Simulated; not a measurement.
# InBi: gaps at several levels of theory, part 2 of 2

Aim: the gap, band edges and levels at named points of InBi.

unnamed code; DFT PBEsol, scalar-relativistic, plane waves, PAW. The steps go on from the part before. Steps at another level of theory say so in their titles or inputs.

## 5. Levels with HSE06

Input file input.yaml:

```yaml
crystal:
  lattice:
    - [0.0, 3.3605796165, 3.3605796165]
    - [3.3605796165, 0.0, 3.3605796165]
    - [3.3605796165, 3.3605796165, 0.0]
  atoms:
    - { symbol: In, position: [0.0, 0.0, 0.0] }
    - { symbol: Bi, position: [0.25, 0.25, 0.25] }
basis:
  ecutwfc: 420
kpoints:
  mp_grid: { grid: [4, 4, 4] }
  band_path:
    path:
      - [0.0, 0.0, 0.0]
      - [-0.5, -0.5, 0.0]
      - [-0.375, -0.375, 0.25]
      - [-0.375, 0.0, 0.375]
      - [0.0, 0.0, 0.5]
      - [-0.5, -0.25, 0.25]
    npoints: 1
hamiltonian:
  xc: hse06
scf:
  occupations: { method: gaussian, width: 0.1 }
  n_extra_bands: 4
output:
  eigenvalues: true
```

The run is started by

```bash
$ dft run input.yaml --threads 2 --pin off --max-ram 5120MiB --backend cpu --events-out ev --progress --plain --runs-dir out
```

What it wrote:

```text
Warning: RAYON_NUM_THREADS=2 ignored (pool sized by the plan → 2); use --threads N
scf.n_extra_bands = 4 over 14 filled bands (N_el = 28.0): the run solves 18 bands
Engine: dft, x86_64-unknown-linux-gnu
Pseudopotentials: kind: paw
Pseudopotential: In, paw, valence charge 13, recommended cutoff 420 eV (normal), In.paw
Pseudopotential: Bi, paw, valence charge 15, recommended cutoff 420 eV (normal), Bi.paw
Functional definition: HSE06
  parameter a = 0.25
  parameter omega = 0.11/bohr
  exchange = pbe_x - a*pbe_x_sr(omega) + a*exact_x_sr(omega)
  correlation = pbe_c
Crystal: 2 atoms, lattice volume = 75.905 Å³
Basis set: ecut = 420 eV, 1459 PW (Γ)
Bands: 18, of which v1, the nominal top of the filled ones, is band 14 counted from 1 (13 counted from 0)
Symmetry: 24 space group operations
Space group: F-43m (ITA 216), of the structure as read, at distance tolerance 4.2e-5 Å
k-points: 8 of 64 (time reversal used)
Non-local potential: In, projectors of the file, l = 0: 2, l = 1: 2, l = 2: 2, l = 3: 2
Non-local potential: Bi, projectors of the file, l = 0: 2, l = 1: 2, l = 2: 2, l = 3: 2
PAW form: soft (Blöchl's): semilocal exchange-correlation on the pseudo side does not see the compensation charge
PAW frozen core: In, regenerated for the run's functional, and the local potential with it (the file was generated under x = pbe(κ = 0.804, μ = 0.2195149727645171), c = pbe(β = 0.06672455060314922))
PAW frozen core: Bi, regenerated for the run's functional, and the local potential with it (the file was generated under x = pbe(κ = 0.804, μ = 0.2195149727645171), c = pbe(β = 0.06672455060314922))
PAW one-centre angular grid: In, 590 points (default); XC on 64 Gauss nodes
PAW one-centre angular grid: Bi, 590 points (default); XC on 64 Gauss nodes
Initial density: superposition of atomic densities (neutral atoms: chi_scale 0, normalization atom), corrected by the library's trained network
Initial wavefunctions: pseudopotential atomic-orbital guess
Functional: x = pbe(κ = 0.804, μ = 0.2195149727645171), c = pbe(β = 0.06672455060314922), warm-up for x = pbe(κ = 0.804, μ = 0.2195149727645171) + 0.25 (exact − pbe) at short range (hse, ω = 0.20786987370883472 Å⁻¹), c = pbe(β = 0.06672455060314922); HSE06 as pw.x's `hse` composes it (authors' and Libxc's form: `xc: wpbeh`)
SCF iter   1: F=—  HF=-17994.209572 eV  |F-HF|=—  |Δ(HF+E_count)|=         —  Δρ=8.79e-4  dr2=7.55e-4  ethr=1.77e-3  ⟨swp⟩=8.1  Hψ=626  notcnv=0
preconditioner: auto → none  [insulator: Δε(μ)=0.407 eV  Ē_g=18.195 eV  σ=0.100 eV  W_gap=0.51  n_scr=14 (ndim 8)  ℏωp=22.6 eV  f_vac=0.125  D(μ)=0.74/eV (n_scr^D=0)]
SCF iter   2: F=—  HF=-17994.211079 eV  |F-HF|=—  |Δ(HF+E_count)|=   1.51e-3  Δρ=3.74e-4  dr2=1.35e-4  ethr=2.70e-6  ⟨swp⟩=4.4  Hψ=500  notcnv=0
SCF iter   3: F=—  HF=-17994.211261 eV  |F-HF|=—  |Δ(HF+E_count)|=   1.82e-4  Δρ=1.62e-4  dr2=2.20e-5  ethr=4.81e-7  ⟨swp⟩=3.6  Hψ=298  notcnv=0
iter 4 solved again at ethr=2.83e-9 eV; its pass at ethr=7.85e-8 eV (dr2=7.93e-7 eV) is discarded
SCF iter   4: F=—  HF=-17994.211335 eV  |F-HF|=—  |Δ(HF+E_count)|=   7.44e-5  Δρ=3.97e-5  dr2=8.58e-7  ethr=2.83e-9  ⟨swp⟩=4.1  Hψ=709  notcnv=0
SCF iter   5: F=—  HF=-17994.211338 eV  |F-HF|=—  |Δ(HF+E_count)|=   2.46e-6  Δρ=1.39e-5  dr2=1.36e-7  ethr=2.83e-9  ⟨swp⟩=4.2  Hψ=349  notcnv=0
SCF iter   6: F=—  HF=-17994.211338 eV  |F-HF|=—  |Δ(HF+E_count)|=   1.16e-7  Δρ=4.07e-6  dr2=1.25e-8  ethr=4.85e-10  ⟨swp⟩=4.1  Hψ=339  notcnv=0
SCF iter   7: F=-17994.211338 eV  HF=-17994.211338 eV  |F-HF|=1.67e-10  |Δ(HF+E_count)|=   1.36e-9  Δρ=1.05e-6  dr2=8.64e-10  ethr=4.46e-11  ⟨swp⟩=3.2  Hψ=288  notcnv=0
SCF 1 converged in 7 iterations: F = -17994.211338 eV  dr2 = 8.64e-10
Initial density: handed on by an earlier stage of this run
Initial wavefunctions: those handed on with the density
Functional: x = pbe(κ = 0.804, μ = 0.2195149727645171) + 0.25 (exact − pbe) at short range (hse, ω = 0.20786987370883472 Å⁻¹), c = pbe(β = 0.06672455060314922); HSE06 as pw.x's `hse` composes it (authors' and Libxc's form: `xc: wpbeh`)
Exchange kernel: α = 0.2500, screened, ω = 0.2079 Å⁻¹, Wigner–Seitz truncation, v(0) = 1042.1117 eV·Å³, q-mesh 4×4×4, nearest image of the exchange supercell L = 19.01 Å, pair-density grid 18×18×18, without the augmentation charges, whose exchange is taken in its separable form by FFT convolution over the k-point mesh (sized by the pseudopotential files, 27×27×27 at the most), smooth part of the exact exchange by density-matrix convolution
Frozen-core exchange: fock
iter 1 solved again at ethr=5.83e-5 eV; its pass at ethr=1.00e-1 eV (dr2=1.63e-2 eV) is discarded
SCF iter   1: F=—  HF=-18002.002427 eV  |F-HF|=—  |Δ(HF+E_count)|=         —  Δρ=5.41e-3  dr2=1.87e-2  ethr=5.83e-5  ⟨swp⟩=5.0  Hψ=798  notcnv=0
preconditioner: auto → none  [insulator: Δε(μ)=0.217 eV  Ē_g=15.691 eV  σ=0.100 eV  W_gap=0.66  n_scr=14 (ndim 8)  ℏωp=18.1 eV  f_vac=0.118  D(μ)=0.51/eV (n_scr^D=0)]
SCF iter   2: F=—  HF=-18001.997741 eV  |F-HF|=—  |Δ(HF+E_count)|=   4.69e-3  Δρ=1.75e-3  dr2=2.90e-3  ethr=5.83e-5  ⟨swp⟩=3.0  Hψ=279  notcnv=0
SCF iter   3: F=—  HF=-18002.009123 eV  |F-HF|=—  |Δ(HF+E_count)|=   1.14e-2  Δρ=1.23e-3  dr2=8.69e-4  ethr=4.30e-6  ⟨swp⟩=4.0  Hψ=367  notcnv=0
SCF iter   4: F=—  HF=-18002.009034 eV  |F-HF|=—  |Δ(HF+E_count)|=   8.95e-5  Δρ=2.72e-4  dr2=5.74e-5  ethr=2.75e-6  ⟨swp⟩=2.1  Hψ=259  notcnv=0
SCF iter   5: F=-18002.009223 eV  HF=-18002.009225 eV  |F-HF|=1.57e-6  |Δ(HF+E_count)|=   1.91e-4  Δρ=1.33e-4  dr2=8.98e-6  ethr=1.04e-7  ⟨swp⟩=4.0  Hψ=488  notcnv=0
SCF 2 stopped early in 5 iterations: F = -18002.009223 eV  dr2 = 8.98e-6
hybrid outer 1: dexx = +1.256e-2 eV, tail = 3.68e-5 eV
Exchange kernel: α = 0.2500, screened, ω = 0.2079 Å⁻¹, Wigner–Seitz truncation, v(0) = 1042.1117 eV·Å³, q-mesh 4×4×4, nearest image of the exchange supercell L = 19.01 Å, pair-density grid 18×18×18, without the augmentation charges, whose exchange is taken in its separable form by FFT convolution over the k-point mesh (sized by the pseudopotential files, 27×27×27 at the most), smooth part of the exact exchange by density-matrix convolution
Frozen-core exchange: fock
SCF iter   1: F=—  HF=-18002.009113 eV  |F-HF|=—  |Δ(HF+E_count)|=         —  Δρ=3.73e-5  dr2=7.72e-7  ethr=6.56e-7  ⟨swp⟩=4.4  Hψ=342  notcnv=0
preconditioner: auto → none  [insulator: Δε(μ)=0.297 eV  Ē_g=15.696 eV  σ=0.100 eV  W_gap=0.67  n_scr=14 (ndim 8)  ℏωp=18.1 eV  f_vac=0.119  D(μ)=0.48/eV (n_scr^D=0)]
SCF iter   2: F=—  HF=-18002.009114 eV  |F-HF|=—  |Δ(HF+E_count)|=   1.26e-6  Δρ=2.06e-5  dr2=2.91e-7  ethr=2.52e-9  ⟨swp⟩=4.9  Hψ=453  notcnv=0
SCF iter   3: F=-18002.009114 eV  HF=-18002.009114 eV  |F-HF|=1.74e-9  |Δ(HF+E_count)|=   5.59e-8  Δρ=8.82e-6  dr2=3.91e-8  ethr=9.68e-10  ⟨swp⟩=3.0  Hψ=281  notcnv=0  defer=1
SCF 3 converged in 3 iterations: F = -18002.009114 eV  dr2 = 3.91e-8
hybrid outer 2: dexx = +5.659e-7 eV, tail = 8.86e-8 eV, Δε = 1.54e-3 eV (about 1.25e-4 eV left of the loop's levels)
NSCF: frozen V_eff on 6 k-points
hybrid SCF converged: 2 outer / 8 inner (+7 warm-up), last move |dexx| = 5.66e-7 eV, tail = 8.86e-8 eV
Stability not checked: this state was not tested for a lower state beside it, because the functional holds exact exchange (a hybrid, or Hartree-Fock), whose exchange loop this test does not read (fock_operator; see scf.lower_state_search)
Free energy (F): -18002.009114 eV
Frozen-core exchange: fock
Harris-Foulkes:  -18002.009114 eV  (|F-HF|=1.74e-9)
Internal energy: -18002.006701 eV  (E = F + TS)
E sigma→0 (E₀):  -18002.007907 eV
Entropy (-TS):   -0.002413 eV (-1.207 meV/atom)
Fermi energy:    6.986192 eV
--- Per-component energies (eV) ---
  E_band       = -255.769348
  E_kinetic    = 545.288495
  E_local      = -3178.872730  (includes V_loc(G=0)·N_el)
  E_nonlocal   = 926.487467
  E_hartree    = 1168.205997
  E_xc         = -291.177771
  E_vxc        = -193.050974  (∫ρ·V_xc dr)
  E_exx        = -67.291278  (= α·E_x^exact, valence–valence)
  E_paw        = -14835.195217  (= ΣΔE_a)
  E_vpaw       = -557.447932  (= ΣTr[D̂ρ^β])
  E_aug_tail   = -0.000402  (compensation charges beyond the density's cutoff)
  E_ewald      = -2270.113943
  E_core_change = 0.662680  (= ΣΔE_core)
  E_smearing   = -0.002413  (= −TS)
  E_closure    = 0.000000  (closes the sum)
  Σ components = -18002.009114   (vs F -18002.009114, Δ=0.00e0)
--- Band table (eV; the first three rows and the last of 8) ---
  k-point 0: bands = ["-17.3425", "-17.3425", "-17.3425", "-17.3080", "-17.3080", "-9.6711", "-9.6711", "-9.6711", "-9.6021", "-9.6021", "-5.7129", "5.5488", "6.9557", "6.9557", "6.9557", "10.3663", "10.3663", "10.3663"]
  k-point 1: bands = ["-17.3424", "-17.3413", "-17.3413", "-17.3069", "-17.3069", "-9.6989", "-9.6625", "-9.6625", "-9.6036", "-9.6036", "-5.2550", "2.6965", "6.3416", "6.3416", "7.5676", "11.1142", "11.1142", "11.8563"]
  k-point 2: bands = ["-17.3423", "-17.3402", "-17.3402", "-17.3058", "-17.3058", "-9.7256", "-9.6549", "-9.6549", "-9.6042", "-9.6042", "-4.6454", "0.9069", "5.9047", "5.9047", "7.2531", "11.2713", "11.2713", "13.3216"]
  k-point 7: bands = ["-17.3422", "-17.3414", "-17.3370", "-17.3070", "-17.3035", "-9.7507", "-9.6413", "-9.6408", "-9.6078", "-9.6073", "-4.2182", "0.7530", "4.0329", "4.2100", "10.8584", "11.0482", "11.4384", "12.3395"]
```

Run time: 26 s. Hardware: 2 threads of Intel Xeon 6975P-C (Granite Rapids), shared host; peak memory 1.1 GiB.

Levels at named points, in eV from the top of the last band filled by count:

```
point  band 12  band 13  band 14  band 15  band 16  band 17
    Γ    -1.41     0.00     0.00     0.00     3.41     3.41
    X    -6.32    -2.33    -2.33     1.53     1.73     8.56
    U    -6.19    -3.17    -1.98     1.85     4.05     6.39
    K    -6.19    -3.17    -1.98     1.85     4.05     6.39
    L    -6.05    -1.05    -1.05     0.30     4.32     4.32
    W    -6.20    -2.92    -2.75     3.90     4.09     4.48
```

## 6. The ladder

```
                      level  k mesh  gap (eV)  least direct gap (eV)  top at  bottom at  CPU time (s)
PBEsol on the hybrid's mesh   4×4×4      0.00                   0.00       Γ          L           1.7
                      HSE06   4×4×4      0.00                   0.00       Γ          Γ            49
```

Gaps are by band count over the mesh and the named points; a gap of 0 means that the bands overlap or touch.

## 7. Outcome

The summary covers parts 1 to 2. Changes of volume or cell count from the first structure of part 1.

| quantity | value |
| --- | --- |
| relaxed cell (conventional) | a = 6.721 Å, b = 6.721 Å, c = 6.721 Å, α = 90.00°, β = 90.00°, γ = 90.00° |
| space group (0.01 Å) | F-43m (No. 216) |
| volume | 37.95 Å³/atom |
| formation energy (elements from runs with the same settings, not shown) | +0.05 eV/atom |
| gap, HSE06 | 0.00 eV |

In words: Relaxation lowered the volume by 2.0 %. At HSE06 the bands touch or overlap. The runs treat Bi without spin-orbit coupling.
